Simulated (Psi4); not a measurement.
# BP86/cc-pV(D+d)Z (sweep point 2) run of C3H8Si (SMILES CC(C)[SiH])

Aim: the energy change on altering one bond length of C3H8Si at BP86/cc-pV(D+d)Z (sweep point 2), from 2 runs. Input form: a Python script.

The results are computed with Psi4 1.11.

## (1) The system as given

C3H8Si has 12 atoms, charge 0, and is taken as a singlet. SMILES: `CC(C)[SiH]`. Geometry: relaxed at PBE0-D4/def2-TZVP. This is one conformer, not always the lowest.

Bond lengths: C1–C2 1.513 Å, C2–C3 1.532 Å, C2–Si4 1.900 Å, C1–H5 1.093 Å, C1–H6 1.093 Å, C1–H7 1.096 Å, C2–H8 1.091 Å, C3–H9 1.089 Å, C3–H10 1.146 Å, C3–H11 1.090 Å, Si4–H12 1.529 Å. Some angles: C1–C2–C3 114.4°, C1–C2–Si4 122.7°, C3–C2–Si4 84.0°, C1–C2–H8 111.2°, C3–C2–H8 110.2°, Si4–C2–H8 111.4°, C2–C1–H5 111.1°, C2–C1–H6 110.7°, C2–C1–H7 112.0°, C2–C3–H9 112.0°.

## (2) The energy at BP86/cc-pV(D+d)Z (sweep point 2)

File calc.py:

```python
import psi4

psi4.set_memory(1600000000)
psi4.set_num_threads(1)
psi4.core.set_output_file('run.log', False)

geom = psi4.geometry("""
0 1
C     -0.253100     0.907000    -1.062800
C      0.097600    -0.436300    -0.460200
C      0.789900    -0.357500     0.904100
Si    -1.169000    -1.505700     0.467600
H     -0.840100     0.787500    -1.976500
H     -0.850600     1.498900    -0.364400
H      0.640200     1.486400    -1.322400
H      0.694200    -1.034400    -1.150400
H      0.750400     0.645900     1.325000
H      0.284700    -1.010900     1.698600
H      1.807500    -0.747500     0.908500
H     -1.874800    -0.288600     1.067000
symmetry c1
""")

psi4.set_options({
    'basis': 'cc-pV(D+d)Z',
    'puream': True,
    'scf_type': 'pk',
    'dft_radial_points': 99,
    'dft_spherical_points': 590,
})

result, w = psi4.energy("bp86", return_wfn=True)
print('E =', round(result, 9))
```

Started as:

```console
python calc.py
```

run.log:

```text
[...]
  Running in c1 symmetry.
[...]
  Nuclear repulsion =  159.990973078613564
[...]
  Multiplicity = 1
[...]
  Nalpha       = 20
  Nbeta        = 20
[...]
    Number of basis functions: 105
[...]
   @RKS iter   1:  -407.98986227448660    1.59897e-01   9.67773e-03 DIIS/ADIIS
[...]
   @RKS iter  10:  -408.58260779810030   -1.27282e-08   3.22102e-07 DIIS
[...]
    Orbital Energies [Eh]
    ---------------------
    Doubly Occupied:
       1A    -65.462909     2A     -9.946484     3A     -9.912161
       4A     -9.907279     5A     -5.050248     6A     -3.467931
       7A     -3.460072     8A     -3.457101     9A     -0.737731
      10A     -0.642269    11A     -0.535116    12A     -0.465605
      13A     -0.423296    14A     -0.375891    15A     -0.361901
      16A     -0.343809    17A     -0.323678    18A     -0.310605
      19A     -0.243980    20A     -0.187400
[...]
  @RKS Final Energy:  -408.58260779810030
   => Energetics <=
    Nuclear Repulsion Energy =            159.9909730786135640
    One-Electron Energy =                -877.2394506186388980
    Two-Electron Energy =                 348.8318154491369114
    DFT Exchange-Correlation Energy =     -40.1659457072118897
    Empirical Dispersion Energy =           0.0000000000000000
    VV10 Nonlocal Energy =                  0.0000000000000000
    Total Energy =                       -408.5826077981002982
[...]
 Multipole Moments:
 ------------------------------------------------------------------------------------
     Multipole            Electronic (a.u.)      Nuclear  (a.u.)        Total (a.u.)
 ------------------------------------------------------------------------------------
 L = 1.  Multiply by 2.5417464519 to convert [e a0] to [Debye]
 Dipole X            :         -2.5013735            3.1032795            0.6019060
 Dipole Y            :         -4.8834224            5.3365084            0.4530860
 Dipole Z            :          0.3503618           -0.4259612           -0.0755995
 Magnitude           :                                                    0.7571612
[...]
```

Standard output:

```text
E = -408.582607798
```

Wall time 56 s (1 thread of Intel Xeon Platinum 8259CL at 2.50GHz (Skylake/Cascade Lake), shared host); peak memory 0.78 GiB.

## (3) The distorted shape at the same level

File run.py:

```python
import psi4

psi4.set_memory(1600000000)
psi4.set_num_threads(1)
psi4.core.set_output_file('run.log', False)

geom = psi4.geometry("""
0 1
C     -0.533652     1.981609    -1.544866
C      0.097600    -0.436300    -0.460200
C      0.789900    -0.357500     0.904100
Si    -1.169000    -1.505700     0.467600
H     -1.120652     1.862109    -2.458566
H     -1.131152     2.573509    -0.846466
H      0.359648     2.561009    -1.804466
H      0.694200    -1.034400    -1.150400
H      0.750400     0.645900     1.325000
H      0.284700    -1.010900     1.698600
H      1.807500    -0.747500     0.908500
H     -1.874800    -0.288600     1.067000
symmetry c1
""")

options = {'basis': 'cc-pV(D+d)Z', 'puream': True, 'scf_type': 'pk', 'dft_radial_points': 99, 'dft_spherical_points': 590}
psi4.set_options(options)

e_tot, wfn = psi4.energy("bp86", molecule=geom, return_wfn=True)
print('E =', round(e_tot, 9))
for k, v in sorted(psi4.core.scalar_variables().items()):
    print(f'{k:45s} {v:18.10f}')
```

Started as:

```console
python run.py
```

run.log:

```text
[...]
  Running in c1 symmetry.
[...]
  Nuclear repulsion =  142.328841889915054
[...]
  Multiplicity = 1
[...]
  Nalpha       = 20
  Nbeta        = 20
[...]
    Number of basis functions: 105
[...]
   @RKS iter   1:  -407.33244947622057    3.22210e-01   1.23938e-02 DIIS/ADIIS
[...]
   @RKS iter  13:  -408.44473259151590   -2.20636e-08   4.68843e-07 DIIS
[...]
    Orbital Energies [Eh]
    ---------------------
    Doubly Occupied:
       1A    -65.474602     2A     -9.952345     3A     -9.940746
       4A     -9.928443     5A     -5.061542     6A     -3.479244
       7A     -3.471130     8A     -3.468796     9A     -0.721561
      10A     -0.601890    11A     -0.549291    12A     -0.463278
      13A     -0.408941    14A     -0.355900    15A     -0.345339
      16A     -0.340902    17A     -0.339415    18A     -0.254083
      19A     -0.230894    20A     -0.189881
[...]
  @RKS Final Energy:  -408.44473259151590
   => Energetics <=
    Nuclear Repulsion Energy =            142.3288418899150543
    One-Electron Energy =                -841.8423847835474589
    Two-Electron Energy =                 331.0368421686065403
    DFT Exchange-Correlation Energy =     -39.9680318664901009
    Empirical Dispersion Energy =           0.0000000000000000
    VV10 Nonlocal Energy =                  0.0000000000000000
    Total Energy =                       -408.4447325915159013
[...]
 Multipole Moments:
 ------------------------------------------------------------------------------------
     Multipole            Electronic (a.u.)      Nuclear  (a.u.)        Total (a.u.)
 ------------------------------------------------------------------------------------
 L = 1.  Multiply by 2.5417464519 to convert [e a0] to [Debye]
 Dipole X            :         -2.2801696            2.7543216            0.4741520
 Dipole Y            :         -6.4586343            6.6731352            0.2145009
 Dipole Z            :          1.2423319           -1.0255675            0.2167644
 Magnitude           :                                                    0.5637531
[...]
```

On the terminal:

```text
E = -408.444732592
CURRENT ENERGY                                   -408.4447325915
CURRENT REFERENCE ENERGY                         -408.4447325915
DD SOLVATION ENERGY                                 0.0000000000
DFT FUNCTIONAL TOTAL ENERGY                      -408.4447325915
DFT TOTAL ENERGY                                 -408.4447325915
DFT VV10 ENERGY                                     0.0000000000
DFT XC ENERGY                                     -39.9680318665
GRID ELECTRONS ALPHA                               20.0000023977
GRID ELECTRONS BETA                                20.0000023977
GRID ELECTRONS TOTAL                               40.0000047953
NUCLEAR REPULSION ENERGY                          142.3288418899
ONE-ELECTRON ENERGY                              -841.8423847835
PCM POLARIZATION ENERGY                             0.0000000000
PE ENERGY                                           0.0000000000
SCF ITERATION ENERGY                             -408.4447325915
SCF ITERATIONS                                     13.0000000000
SCF TOTAL ENERGY                                 -408.4447325915
TWO-ELECTRON ENERGY                               331.0368421686
XC GRID RADIAL POINTS                              99.0000000000
XC GRID SPHERICAL POINTS                          590.0000000000
XC GRID TOTAL POINTS                           661222.0000000000
```

Wall time 73 s (1 thread of Intel Xeon Platinum 8259CL at 2.50GHz (Skylake/Cascade Lake), shared host); peak memory 0.78 GiB.

## (4) What came out

At BP86/cc-pV(D+d)Z (sweep point 2):

| quantity | value |
| --- | --- |
| first shape: total energy | -408.58261 Eh |
| first shape: dipole moment | 1.92 D |
| first shape: HOMO energy | -5.10 eV |
| first shape: LUMO energy | -2.18 eV |
| first shape: HOMO–LUMO gap | 2.92 eV |
| distorted shape: total energy | -408.44473 Eh |
| distorted shape: dipole moment | 1.43 D |
| distorted shape: HOMO energy | -5.17 eV |
| distorted shape: LUMO energy | -3.24 eV |
| distorted shape: HOMO–LUMO gap | 1.93 eV |
| energy change with the C1–C2 bond stretched from 1.513 to 2.724 Å | 3.752 eV |

In words: One bond (distorted shape) is far stretched, which a spin-restricted single reference describes badly; a broken-symmetry solution may lie lower. With the C1–C2 bond stretched from 1.513 to 2.724 Å the energy rises by 3.75 eV (87 kcal/mol). The first shape isn't relaxed at this level, so the change isn't measured from a minimum. A restricted reference can't describe the breaking bond well at this length.
